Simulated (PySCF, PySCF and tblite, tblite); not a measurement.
# C6H8FN: a path driven as pyramidal inversion, and NMR exchange

How fast is pyramidal inversion in C6H8FN (`C#C[C@@H]1C[C@H](CF)N1`), and when do the exchanging lines merge?

Programs: PySCF 2.14.0 with density-fitted response routines of our own, and tblite 0.8.0. All values are computed, except where a source is named. Atoms count from 0 throughout.

### Step 1. The molecule as given

16 atoms, charge 0, multiplicity 1; geometry from: force field or distance geometry start.

Bonds of the start (Å): C0–C1 1.20, C0–H8 1.06, C1–C2 1.44, C2–C3 1.56, C2–H9 1.09, C2–N7 1.50, C3–C4 1.55, C3–H10 1.10, C3–H11 1.08, C4–C5 1.52, C4–H12 1.10, C4–N7 1.50, C5–F6 1.36, C5–H13 1.10, C5–H14 1.10, N7–H15 1.02.

### Step 2. GFN2-xTB relaxation, start minimum

The job: settings as JSON, then the geometry in Å.

```
{"job": {"xc": "GFN2-xTB", "basis": "xTB", "kind": "relax"}, "charge": 0, "multiplicity": 1}
C      3.111300     0.811600    -0.773300
C      2.201200     0.143300    -0.355200
C      1.138800    -0.678600     0.171900
C     -0.099000    -0.836400    -0.757000
C     -0.920600    -0.599100     0.540200
C     -2.162600     0.270300     0.399800
F     -3.076200    -0.412600    -0.333700
N      0.276300     0.118200     1.098400
H      3.906300     1.408700    -1.146600
H      1.467200    -1.619600     0.618200
H     -0.223300    -1.830900    -1.208800
H     -0.219500    -0.077300    -1.519800
H     -1.148800    -1.522700     1.089100
H     -1.951400     1.213600    -0.116900
H     -2.602300     0.496100     1.381600
H      0.295100     1.114200     0.900700
```

Command:

```sh
$ OMP_NUM_THREADS=1 python ens_run.py task.json out
```

The driver reads the study from task.json and runs its stages one after another.

Log:

```text
step      E/eV     max force
  0    -665.85186    1.964
  1    -665.98730    1.223
  2    -666.00336    2.858
  3    -666.06562    0.457
  4    -666.07664    0.252
  5    -666.08037    0.188
  6    -666.08303    0.177
  7    -666.08802    0.257
  8    -666.09190    0.227
  9    -666.09497    0.141
 10    -666.09753    0.149
 11    -666.10065    0.219
 12    -666.10399    0.218
 13    -666.10729    0.142
 14    -666.11045    0.171
 15    -666.11383    0.162
 16    -666.11742    0.183
 17    -666.12052    0.117
 18    -666.12273    0.105
 19    -666.12455    0.099
 20    -666.12620    0.130
 21    -666.12762    0.102
 22    -666.12900    0.113
 23    -666.13055    0.111
 24    -666.13227    0.118
 25    -666.13396    0.100
 26    -666.13552    0.103
 27    -666.13729    0.116
 28    -666.13953    0.149
 29    -666.14188    0.169
 30    -666.14417    0.144
 31    -666.14689    0.176
 32    -666.15030    0.147
 33    -666.15396    0.146
 34    -666.15713    0.144
 35    -666.15941    0.095
 36    -666.16118    0.113
 37    -666.16296    0.153
 38    -666.16563    0.167
 39    -666.16939    0.182
 40    -666.17368    0.158
 41    -666.17818    0.292
 42    -666.18317    0.200
 43    -666.18783    0.339
 44    -666.19282    0.193
 45    -666.19619    0.132
 46    -666.19818    0.413
 47    -666.20100    0.289
 48    -666.20294    0.201
 49    -666.20504    0.107
 50    -666.20686    0.098
 51    -666.20873    0.148
 52    -666.21076    0.216
 53    -666.21261    0.171
 54    -666.21445    0.153
 55    -666.21636    0.121
 56    -666.21814    0.132
 57    -666.22049    0.247
 58    -666.22390    0.292
 59    -666.22774    0.278
 60    -666.23174    0.156
 61    -666.23562    0.156
 62    -666.23862    0.198
 63    -666.23961    0.198
 64    -666.24193    0.089
 65    -666.24306    0.289
 66    -666.24411    0.105
 67    -666.24481    0.252
 68    -666.24546    0.084
 69    -666.24589    0.040
 70    -666.24614    0.036
 71    -666.24636    0.035
 72    -666.24662    0.038
 73    -666.24692    0.050
 74    -666.24733    0.055
 75    -666.24791    0.070
 76    -666.24868    0.080
 77    -666.24955    0.081
 78    -666.25040    0.102
 79    -666.25121    0.096
 80    -666.25203    0.125
 81    -666.25290    0.091
 82    -666.25382    0.079
 83    -666.25479    0.078
 84    -666.25566    0.083
 85    -666.25615    0.076
 86    -666.25646    0.070
 87    -666.25673    0.052
 88    -666.25695    0.043
 89    -666.25717    0.036
 90    -666.25740    0.035
 91    -666.25766    0.036
 92    -666.25791    0.045
 93    -666.25813    0.048
 94    -666.25832    0.045
 95    -666.25852    0.040
 96    -666.25877    0.043
 97    -666.25906    0.032
 98    -666.25935    0.033
 99    -666.25959    0.032
100    -666.25980    0.040
101    -666.25997    0.038
102    -666.26009    0.027
103    -666.26017    0.022
104    -666.26024    0.024
105    -666.26030    0.019
106    -666.26034    0.014
107    -666.26035    0.009
108    -666.26036    0.010
109    -666.26037    0.009
110    -666.26038    0.006
111    -666.26038    0.006
112    -666.26039    0.007
113    -666.26039    0.007
114    -666.26040    0.007
115    -666.26040    0.006
116    -666.26040    0.005
117    -666.26041    0.005
118    -666.26041    0.002
```

Relaxing gained 0.409 eV and moved the atoms by 0.83 Å on average (rms).

### Step 3. Relaxed scan, inversion

The job: settings as JSON, then the geometry in Å.

```
{"job": {"xc": "GFN2-xTB", "basis": "xTB", "coordinate": [["t", [15, 4, 2, 7], 0.3333333333333333], ["t", [4, 2, 15, 7], 0.3333333333333333], ["t", [2, 15, 4, 7], 0.3333333333333333]], "kind": "drive"}, "charge": 0, "multiplicity": 1}
C      2.246280     1.349052    -0.801630
C      1.772896     0.328619    -0.389781
C      1.126622    -0.842844     0.160957
C     -0.114467    -1.308672    -0.630065
C     -0.952380    -0.705401     0.507950
C     -1.601696     0.629946     0.157298
F     -2.675155     0.438398    -0.677009
N      0.255781    -0.591300     1.324644
H      2.692360     2.220231    -1.179935
H      1.875465    -1.613290     0.375101
H     -0.195485    -2.388462    -0.707085
H     -0.253045    -0.853514    -1.607448
H     -1.700779    -1.366160     0.958276
H     -0.897461     1.285224    -0.368360
H     -1.981525     1.128276     1.056764
H      0.394990     0.288690     1.808912
```

Log:

```text
point  coordinate     E/eV
  0     29.000     -666.21869
  1     19.800     -666.13374
  2     10.200     -666.05631
  3      0.200     -666.02234
  4     -9.700     -666.02915
  5    -19.500     -666.08909
  6    -28.700     -666.15401
  7    -37.000     -666.18474
```

The highest point is number 3, 4.5 kcal/mol above the first.

### Step 4. Nudged elastic band, leg 1

Changed since step 3:

```diff
@@ -1,2 +1,2 @@
-{"job": {"xc": "GFN2-xTB", "basis": "xTB", "coordinate": [["t", [15, 4, 2, 7], 0.3333333333333333], ["t", [4, 2, 15, 7], 0.3333333333333333], ["t", [2, 15, 4, 7], 0.3333333333333333]], "kind": "drive"}, "charge": 0, "multiplicity": 1}
+{"job": {"xc": "GFN2-xTB", "basis": "xTB", "kind": "neb"}, "charge": 0, "multiplicity": 1}
 C      2.246280     1.349052    -0.801630
```

Log:

```text
image   E - E0 / eV
  0       0.0000
  1       0.0248
  2       0.2405
  3       0.1118
  4       0.0839
  5       0.0752
  6       0.0724
```

The highest point is number 2, 5.5 kcal/mol above the first.

### Step 5. Saddle search, leg 1

The job: settings as JSON, then the geometry in Å.

```
{"job": {"xc": "GFN2-xTB", "basis": "xTB", "kind": "saddle"}, "charge": 0, "multiplicity": 1}
C      2.487211     1.384284    -0.911271
C      1.913725     0.456918    -0.416925
C      1.151413    -0.626576     0.178459
C     -0.087057    -1.065626    -0.639439
C     -0.958882    -0.523313     0.509191
C     -1.787019     0.715838     0.160132
F     -2.868857     0.369667    -0.611945
N      0.244329    -0.206495     1.216696
H      3.013491     2.180273    -1.347601
H      1.837863    -1.444179     0.449506
H     -0.160007    -2.138894    -0.789217
H     -0.212576    -0.548970    -1.587107
H     -1.617903    -1.268514     0.980055
H     -1.187767     1.431109    -0.412039
H     -2.175811     1.193632     1.065622
H      0.407847     0.090846     2.155882
```

Log:

```text
step      E/eV     max force
  0    -666.01988   0.0404
  1    -666.02251   0.0695
  2    -666.02276   0.0169
  3    -666.02279   0.0119
  4    -666.02279   0.0054
  5    -666.02279   0.0024
lowest wavenumbers (cm-1): -571.4 47.3 78.7 152.9 198.0 236.5
```

Point group C1; 1 imaginary mode, 571i cm⁻¹, carried by H15, N7. Steps downhill from it reached both ends.

### Step 6. Shieldings, start: revPBE/pcSseg-1

The job: settings as JSON, then the geometry in Å.

```
{"job": {"kind": "nmr", "xc": "revPBE", "basis": "pcSseg-1", "pop": false}, "charge": 0, "multiplicity": 1}
C      2.246280     1.349052    -0.801630
C      1.772896     0.328619    -0.389781
C      1.126622    -0.842844     0.160957
C     -0.114467    -1.308672    -0.630065
C     -0.952380    -0.705401     0.507950
C     -1.601696     0.629946     0.157298
F     -2.675155     0.438398    -0.677009
N      0.255781    -0.591300     1.324644
H      2.692360     2.220231    -1.179935
H      1.875465    -1.613290     0.375101
H     -0.195485    -2.388462    -0.707085
H     -0.253045    -0.853514    -1.607448
H     -1.700779    -1.366160     0.958276
H     -0.897461     1.285224    -0.368360
H     -1.981525     1.128276     1.056764
H      0.394990     0.288690     1.808912
```

Log:

```text
coarse grid: 13624 points
cycle   1  E = -387.6136101900  dE =  9.418e-01  |g| = 6.536e-01  |ddm| = 3.759e+00
cycle   2  E = -387.5262614081  dE =  8.735e-02  |g| = 9.683e-01  |ddm| = 1.651e+00
cycle   3  E = -387.7032006181  dE = -1.769e-01  |g| = 1.476e-01  |ddm| = 9.795e-01
cycle   4  E = -387.7068890270  dE = -3.688e-03  |g| = 4.827e-02  |ddm| = 1.513e-01
cycle   5  E = -387.7072198819  dE = -3.309e-04  |g| = 2.885e-02  |ddm| = 6.371e-02
cycle   6  E = -387.7074045360  dE = -1.847e-04  |g| = 9.503e-03  |ddm| = 2.499e-02
cycle   7  E = -387.7074268782  dE = -2.234e-05  |g| = 1.952e-03  |ddm| = 8.864e-03
cycle   8  E = -387.7074277566  dE = -8.784e-07  |g| = 4.764e-04  |ddm| = 2.249e-03
final grid: 132824 points
cycle   9  E = -387.7741458414  dE = -8.232e-05  |g| = 1.302e-02  |ddm| = 7.498e-02
cycle  10  E = -387.7740777900  dE =  6.805e-05  |g| = 2.165e-02  |ddm| = 3.447e-02
cycle  11  E = -387.7741824880  dE = -1.047e-04  |g| = 5.242e-03  |ddm| = 2.231e-02
cycle  12  E = -387.7741883878  dE = -5.900e-06  |g| = 1.698e-03  |ddm| = 4.610e-03
cycle  13  E = -387.7741890635  dE = -6.756e-07  |g| = 4.327e-04  |ddm| = 1.502e-03
cycle  14  E = -387.7741890988  dE = -3.531e-08  |g| = 8.587e-05  |ddm| = 4.358e-04
cycle  15  E = -387.7741891001  dE = -1.283e-09  |g| = 3.413e-05  |ddm| = 1.175e-04
cycle  16  E = -387.7741891003  dE = -2.372e-10  |g| = 8.671e-06  |ddm| = 3.628e-05
converged SCF energy = -387.7741891003

GIAO shielding tensors (ppm)
atom      isotropic    diamagn.    paramagn.     s11        s22        s33       span
  0 C      106.697     254.651    -147.954     46.735     48.479    224.876    178.141
  1 C       90.757     262.416    -171.659    -11.600     -9.713    293.582    305.182
  2 C      132.601     247.901    -115.300    116.762    123.149    157.893     41.131
  3 C      149.954     250.009    -100.054    130.888    151.272    167.703     36.815
  4 C      120.860     249.101    -128.241    101.804    114.644    146.132     44.328
  5 C       91.949     243.956    -152.007     57.894     74.528    143.425     85.530
  6 F      413.217     469.496     -56.279    380.256    412.367    447.028     66.772
  7 N      202.900     323.268    -120.367    154.253    211.929    242.519     88.266
  8 H       29.799      34.374      -4.576     25.379     25.660     38.357     12.978
  9 H       27.290      27.826      -0.536     22.436     27.008     32.428      9.992
 10 H       28.945      30.225      -1.280     26.292     26.825     33.720      7.428
 11 H       29.631      30.175      -0.544     27.461     28.089     33.341      5.880
 12 H       27.797      30.363      -2.566     23.945     26.916     32.530      8.585
 13 H       26.410      29.992      -3.582     22.545     25.847     30.838      8.293
 14 H       26.977      29.083      -2.107     23.283     28.357     29.289      6.006
 15 H       31.280      33.692      -2.411     25.873     29.951     38.017     12.145
```

Run time: 35 s. Hardware: 1 thread of AMD EPYC 7R13, shared host; peak memory 0.62 GiB.

Key values: HOMO -5.42 eV, LUMO -0.34 eV; dipole 1.08 D.

(Part 1 of 2 ends here.)
